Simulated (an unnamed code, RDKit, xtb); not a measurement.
# C4H6F2O2Si: which of the isomers drawn lies lowest?, part 2 of 2

A sample of isomers of C4H6F2O2Si is drawn. Aim: find which of them has the lowest free energy at 298.15 K, then its properties. The sample is small against all isomers, and the most stable one of this formula need not be in it.

xtb, the unnamed code and PySCF; isolated molecules.

### Step 10. c054a at MP2/def2-TZVPP

File input.yaml:

```yaml
crystal:
  periodic: [false, false, false]
  atoms:
    - {symbol: C, position_ang: [-0.157176, -2.781556, -1.466761]}
    - {symbol: C, position_ang: [1.835972, 0.248797, 0.819365]}
    - {symbol: C, position_ang: [-0.019586, 0.461012, 2.206709]}
    - {symbol: C, position_ang: [-0.743537, -0.100097, 1.214729]}
    - {symbol: F, position_ang: [0.053206, 0.402658, -1.534313]}
    - {symbol: F, position_ang: [-2.058833, -0.316354, 1.347557]}
    - {symbol: O, position_ang: [0.677576, -1.983400, -0.664831]}
    - {symbol: O, position_ang: [1.298492, 0.679634, 2.077443]}
    - {symbol: Si, position_ang: [0.396274, -0.438742, -0.185521]}
    - {symbol: H, position_ang: [-1.077472, -3.068298, -0.928892]}
    - {symbol: H, position_ang: [-0.441935, -2.264568, -2.398652]}
    - {symbol: H, position_ang: [0.386697, -3.699897, -1.731466]}
    - {symbol: H, position_ang: [2.333318, 1.110521, 0.347346]}
    - {symbol: H, position_ang: [2.603709, -0.516296, 1.016406]}
    - {symbol: H, position_ang: [-0.424288, 0.778533, 3.172482]}
basis:
  gaussian:
    orbitals: def2-TZVPP
correlation:
  method: mp2
  frozen_orbitals: {O: 1, F: 1, H: 0, C: 1, Si: 5}
```

On the command line:

```bash
$ dft run input.yaml --threads 4 --pin off --max-ram 7830MiB --events-out events.jsonl --progress --plain --runs-dir runs
```

Log:

```text
Warning: RAYON_NUM_THREADS=4 ignored (pool sized by the plan → 4); use --threads N
Functional definition: HF
  name "HF"
  exchange = exact_x
  correlation = 0
2314 factors; integrals over basis functions are off by at most 9.7e-4 eV
mean field evaluation 1: about -21567.6238 eV, gradient 4.8e1 eV
mean field evaluation 2: about -21568.1672 eV, gradient 4.9e1 eV
mean field evaluation 4: about -21572.9797 eV, gradient 5.8e0 eV
mean field evaluation 8: about -21573.0821 eV, gradient 4.0e-1 eV
mean field -21573.08263062 eV, -792.7961639148 hartree, gradient 5.2e-6 eV, S^2 0.000000; 0 other end points of the search recorded, 0 dependent functions left out
13 core orbitals not correlated: weight in the atoms' cores, before any rotation towards them, 1.000 or more for the frozen orbitals, at most 0.000 for the correlated occupied ones
reference -21573.08263062 eV, -792.7961639148 hartree; 26, 26 occupied and 335, 335 virtual orbitals, 2314 factors
second order -46.69222120 eV of doubles, -0.00000000 eV of singles
Total energy: -21619.77485182 eV, -794.5120713947 hartree
```

Run time: 4.2 s. Hardware: 4 threads of AMD EPYC 9R45 (Zen 5), shared host; peak memory 1.5 GiB.

### Step 11. c672a at CCSD(T)/def2-SVP

File input.yaml:

```yaml
crystal:
  periodic: [false, false, false]
  atoms:
    - {symbol: C, position_ang: [3.701712, 0.240592, 0.731502]}
    - {symbol: C, position_ang: [0.982574, -0.730455, -0.224782]}
    - {symbol: C, position_ang: [-0.376388, -1.230480, 0.135140]}
    - {symbol: C, position_ang: [-1.515749, -0.636254, -0.211830]}
    - {symbol: F, position_ang: [1.821035, -0.971302, 2.483845]}
    - {symbol: F, position_ang: [-1.538293, 0.471446, -0.955099]}
    - {symbol: O, position_ang: [4.240024, -0.555282, 0.003184]}
    - {symbol: O, position_ang: [4.340281, 1.290897, 1.258415]}
    - {symbol: Si, position_ang: [1.849832, 0.061176, 1.223926]}
    - {symbol: H, position_ang: [5.262816, 1.250396, 0.947979]}
    - {symbol: H, position_ang: [1.251579, 1.341726, 1.678461]}
    - {symbol: H, position_ang: [0.927903, 0.013339, -1.036841]}
    - {symbol: H, position_ang: [1.643799, -1.543110, -0.571458]}
    - {symbol: H, position_ang: [-0.459865, -2.126540, 0.755720]}
    - {symbol: H, position_ang: [-2.514754, -0.986755, 0.059787]}
basis:
  gaussian:
    orbitals: def2-SVP
correlation:
  method: ccsd_t
  frozen_orbitals: {O: 1, F: 1, H: 0, C: 1, Si: 5}
```

On the command line:

```bash
$ dft run input.yaml --threads 4 --pin off --max-ram 7830MiB --events-out events.jsonl --progress --plain --runs-dir runs
```

Log, shortened:

```text
Warning: RAYON_NUM_THREADS=4 ignored (pool sized by the plan → 4); use --threads N
Functional definition: HF
  name "HF"
[...]
1576 factors; integrals over basis functions are off by at most 1.3e-3 eV
[...]
mean field -21553.27859274 eV, -792.0683789462 hartree, gradient 7.2e-6 eV, S^2 0.000000; 0 other end points of the search recorded, 0 dependent functions left out
13 core orbitals not correlated: weight in the atoms' cores, before any rotation towards them, 1.000 or more for the frozen orbitals, at most 0.000 for the correlated occupied ones
reference -21553.27859274 eV, -792.0683789462 hartree; 26, 26 occupied and 121, 121 virtual orbitals, 1576 factors
second order -36.72537114 eV of doubles, -0.00000000 eV of singles
cycle   1  -36.96346324 eV  change   -2.4e-1 eV  update   1.5e-1
[...]
cycle   9  -38.14705537 eV  change   -1.4e-5 eV  update   6.2e-5
perturbative correction -1.10351047 eV, -0.0405532619 hartree
Total energy: -21592.52915858 eV, -793.5108106358 hartree
```

Run time: 19 s. Hardware: 4 threads of AMD EPYC 9R45 (Zen 5), shared host; peak memory 1.8 GiB.

### Step 12. Putting it together

Energies in kcal/mol from c054a; G adds the thermal terms to the CCSD(T)/def2-SVP + MP2/def2-TZVPP - MP2/def2-SVP energy. The columns left of the relaxed level are at the tight-binding geometries.

```csv
label,SMILES,spin,GFN2-xTB,HF/STO-3G,r2SCAN-D4/def2-SVP,PBE0-D3(BJ)/def2-SVP,HF/def2-SVP,MP2/def2-SVP,CCSD(T)/def2-SVP + MP2/def2-TZVPP - MP2/def2-SVP,G,share at equilibrium,T1
c054a,CO[Si@]1(F)COC=C1F,singlet,0.0,0.0,0.0,0.0,0.0,0.0,0.0,0.0,73.9 %,0.013
c672a,O=C(O)[Si@H](F)C/C=C\F,singlet,23.7,31.4,2.1,2.3,1.0,-2.8,4.1,0.6,26.1 %,0.014
c515a,CC([SiH2]OC=O)=C(F)F,singlet,20.1,20.9,15.7,15.3,14.4,11.4,23.7,19.1,< 0.1 %,0.014
```

Lowest found: c054a, `CO[Si@]1(F)COC=C1F`, a singlet. Bond lengths: C3–C4 1.350 Å, C4–F6 1.340 Å, C1–O7 1.406 Å, C2–O8 1.434 Å, C3–O8 1.342 Å, C2–Si9 1.886 Å, C4–Si9 1.837 Å, F5–Si9 1.626 Å, O7–Si9 1.642 Å, C1–H10 1.104 Å, C1–H11 1.103 Å, C1–H12 1.100 Å, C2–H13 1.101 Å, C2–H14 1.102 Å, C3–H15 1.094 Å. Some angles: C3–C4–F6 121.4°, C3–C4–Si9 107.7°, F6–C4–Si9 130.9°, C4–C3–O8 121.6°, C1–O7–Si9 126.8°, C2–O8–C3 113.8°, O8–C2–Si9 106.9°, C2–Si9–C4 90.0°, C2–Si9–F5 114.5°, C2–Si9–O7 111.6°.

```xyz
15

C    -0.1572   -2.7816   -1.4668
C     1.8360    0.2488    0.8194
C    -0.0196    0.4610    2.2067
C    -0.7435   -0.1001    1.2147
F     0.0532    0.4027   -1.5343
F    -2.0588   -0.3164    1.3476
O     0.6776   -1.9834   -0.6648
O     1.2985    0.6796    2.0774
Si    0.3963   -0.4387   -0.1855
H    -1.0775   -3.0683   -0.9289
H    -0.4419   -2.2646   -2.3987
H     0.3867   -3.6999   -1.7315
H     2.3333    1.1105    0.3473
H     2.6037   -0.5163    1.0164
H    -0.4243    0.7785    3.1725
```

### Step 13. Summary of results

This closing draws on all 2 parts.

| quantity | value |
| --- | --- |
| lowest structure found | CO[Si@]1(F)COC=C1F, singlet |
| next finalist | O=C(O)[Si@H](F)C/C=C\F, singlet, 0.6 kcal/mol higher in G |
| share at equilibrium, among the finalists | 73.9 % |
| funnel | 39 starts, 38 minima at GFN2-xTB, 12 screening runs, 3 relaxed, 3 ranked |

**Reading.** The search ends on `CO[Si@]1(F)COC=C1F`. Its margin of 0.6 kcal/mol is inside the likely error of CCSD(T)/def2-SVP + MP2/def2-TZVPP - MP2/def2-SVP with harmonic terms (about 1.5 kcal/mol), so the order of the first two is not settled. GFN2-xTB, HF/STO-3G, r2SCAN-D4/def2-SVP, PBE0-D3(BJ)/def2-SVP and HF/def2-SVP already put its bonding pattern lowest among the structures in one piece; MP2/def2-SVP favours the singlet O=C(O)[Si@H](F)C/C=C\F. 6 minima inside the window were never screened. Lowest found is not proven lowest: the search is finite, and each finalist counts with one conformer. Only 12 drawn patterns were tried, so whole families of isomers are missing, and the result ranks this sample alone.
